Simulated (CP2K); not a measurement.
**GeHCl3 (SMILES [Cl][GeH]([Cl])[Cl]) at GFN1-xTB**

Aim: the energy change on altering one bond length of GeHCl3 at GFN1-xTB, from 2 runs. 

The results are computed with CP2K 2026.2.

7 further runs of the same task are left out: 7 that didn't finish. Runs told in other sessions of the task aren't counted.

## (1) The system as given

The species is GeHCl3 (5 atoms), meant as a singlet with charge 0. SMILES: `[Cl][GeH]([Cl])[Cl]`. The coordinates come from a PBE0-D4/def2-TZVP relaxation.

Bond lengths: Cl1–Ge2 2.126 Å, Ge2–Cl3 2.126 Å, Ge2–Cl4 2.126 Å, Ge2–H5 1.525 Å. Angles: Cl1–Ge2–Cl3 108.5°, Cl1–Ge2–Cl4 108.5°, Cl3–Ge2–Cl4 108.5°, Cl1–Ge2–H5 110.4°, Cl3–Ge2–H5 110.5°, Cl4–Ge2–H5 110.5°.

## (2) The energy at GFN1-xTB

The input, calc.inp:

```
&GLOBAL
   PROJECT calc
   RUN_TYPE ENERGY
   PRINT_LEVEL MEDIUM
&END GLOBAL

&FORCE_EVAL
   METHOD QUICKSTEP
   &DFT
      ! Quickstep
      &QS
         METHOD XTB
         EPS_DEFAULT 1.0E-10
         &XTB
            GFN_TYPE 1
            CHECK_ATOMIC_CHARGES F
         &END XTB
      &END QS
      &POISSON
         PERIODIC NONE
         POISSON_SOLVER ANALYTIC
      &END POISSON
      ! self-consistent field
      &SCF
         SCF_GUESS ATOMIC
         EPS_SCF 1.0E-07
         MAX_SCF 80
         ADDED_MOS 2
         &DIAGONALIZATION
            ALGORITHM STANDARD
         &END DIAGONALIZATION
         &MIXING
            METHOD BROYDEN_MIXING
            ALPHA 0.3
            NBUFFER 8
         &END MIXING
         &SMEAR ON
            METHOD FERMI_DIRAC
            ELECTRONIC_TEMPERATURE [K] 300
         &END SMEAR
      &END SCF
      ! extra output
      &PRINT
         &MOMENTS
            PERIODIC F
            REFERENCE COM
            MAX_MOMENT 1
         &END MOMENTS
         &MO ON
            ENERGIES T
            OCCUPATION_NUMBERS T
            NDIGITS 6
            &EACH
               QS_SCF 0
            &END EACH
            ADD_LAST NUMERIC
         &END MO
         &HIRSHFELD OFF
         &END HIRSHFELD
      &END PRINT
   &END DFT
   &SUBSYS
      &CELL
         ABC 10.3 11 11.4
         PERIODIC NONE
      &END CELL
      &COORD
         Cl     4.002200     5.755650     7.413250
         Ge     5.282300     5.859050     5.718750
         Cl     6.297800     4.000850     5.527250
         Cl     4.084800     6.154050     3.986750
         H      6.282500     6.999150     5.875550
      &END COORD
   &END SUBSYS
&END FORCE_EVAL
```

Command:

```
OMP_NUM_THREADS=1 cp2k.psmp calc.inp > calc.out
```

Log, shortened:

```text
CP2K| version string:                                       CP2K version 2026.2
[...]
 GLOBAL| Method name                                                        CP2K
[...]
 GLOBAL| Run type                                                         ENERGY
[...]
                             - Atoms:                                          5
[...]
                             - Spherical basis functions:                     38
[...]
 Number of electrons:                                                         26
[...]
     1 NoMix/Diag. 0.30E+00    0.0     1.61966619       -14.9178911134 -1.49E+01
 *** WARNING in qs_mo_occupation.F:754 :: Fermi-Dirac smearing includes ***
 *** the last MO => Add more MOs for proper smearing.                   ***
[...]
    28 Broy./Diag. 0.30E+00    0.0     8.4421E-09       -15.1233999741 -3.53E-08
  *** SCF run converged in    28 steps ***
[...]
  Fermi energy:                                                -0.25830086084034
[...]
 TB_DIPOLE| Moment [Debye]          0.65174003       0.74293848       0.10203542
 TB_DIPOLE| Derivative [a.u.]       0.00000000       0.00000000       0.00000000
[...]
 ENERGY| Total FORCE_EVAL ( QS ) energy [hartree]            -15.123399974103448
[...]
```

It took 1.1 s on 1 thread of Intel Xeon 6975P-C (Granite Rapids), shared host; peak memory 0.2 GiB.

## (3) The distorted shape

The input, mol.inp:

```
&global
  project_name mol
  run_type ENERGY
  print_level MEDIUM
&end

&force_eval
  method Quickstep
  &dft
    ! Quickstep
    &qs
      method XTB
      eps_default 1.0E-10
      &xtb
        gfn_type 1
        check_atomic_charges F
      &end
    &end
    &poisson
      periodic NONE
      poisson_solver ANALYTIC
    &end
    &scf
      scf_guess ATOMIC
      eps_scf 1.0E-07
      max_scf 40
      &ot
        minimizer CG
        preconditioner FULL_SINGLE_INVERSE
      &end
      &outer_scf
        eps_scf 1.0E-07
        max_scf 10
      &end
    &end
    ! extra output
    &print
      &moments
        periodic F
        reference COM
        max_moment 1
      &end
      &mo_cubes
        nlumo 3
        nhomo -1
        write_cube F
      &end
      &hirshfeld OFF
      &end
    &end
  &end
  ! structure
  &subsys
    ! vacuum box
    &cell
      abc 11.5 13.2 11.4
      periodic NONE
    &end
    &coord
      Cl     3.992897     7.970575     7.413250
      Ge     5.272997     8.073975     5.718750
      Cl     7.507103     3.985925     5.297449
      Cl     4.075497     8.368975     3.986750
      H      6.273197     9.214075     5.875550
    &end
  &end
&end
```

Command:

```
OMP_NUM_THREADS=1 cp2k.psmp mol.inp > mol.out
```

Log, shortened:

```text
CP2K| version string:                                       CP2K version 2026.2
[...]
 GLOBAL| Method name                                                        CP2K
[...]
 GLOBAL| Run type                                                         ENERGY
[...]
                             - Atoms:                                          5
[...]
                             - Spherical basis functions:                     38
[...]
 Number of electrons:                                                         26
[...]
     1 OT CG       0.80E-01    0.0     0.26002604       -14.5862323740 -1.46E+01
[...]
    15 OT CG       0.31E-01    0.0     0.00000008       -14.9719563152 -3.07E-13
  *** SCF run converged in    15 steps ***
[...]
 TB_DIPOLE| Moment [Debye]         -5.12804025       9.54499143       0.98584602
 TB_DIPOLE| Derivative [a.u.]       0.00000000       0.00000000       0.00000000
[...]
 ENERGY| Total FORCE_EVAL ( QS ) energy [hartree]            -14.971956315231388
[...]
```

It took 1.7 s on 1 thread of Intel Xeon 6975P-C (Granite Rapids), shared host; peak memory 0.2 GiB.

## (4) Summary of results

Level: GFN1-xTB.

| quantity | value |
| --- | --- |
| first shape: total energy | -15.12340 Eh |
| first shape: dipole moment (from atomic charges alone) | 0.99 D |
| first shape: HOMO energy | -12.65 eV |
| first shape: LUMO energy | -6.13 eV |
| first shape: HOMO–LUMO gap | 6.51 eV |
| first shape: dispersion energy | -6.28 kJ/mol |
| distorted shape: total energy | -14.97196 Eh |
| distorted shape: dipole moment (from atomic charges alone) | 10.88 D |
| distorted shape: HOMO energy | -11.11 eV |
| distorted shape: dispersion energy | -4.81 kJ/mol |
| energy change with the Ge2–Cl3 bond stretched from 2.126 to 4.678 Å | 4.121 eV |

One bond (distorted shape) is far stretched, which a spin-restricted single reference describes badly. With the Ge2–Cl3 bond stretched from 2.126 to 4.678 Å the energy rises by 4.12 eV (398 kJ/mol). The first shape isn't relaxed at this level, so the change isn't measured from a minimum. A restricted reference can't describe the breaking bond well at this length. The dipole (first shape) comes from point charges on the atoms alone, without atomic dipoles, so it is partial. The dipole (distorted shape) comes from point charges on the atoms alone, without atomic dipoles, so it is partial.
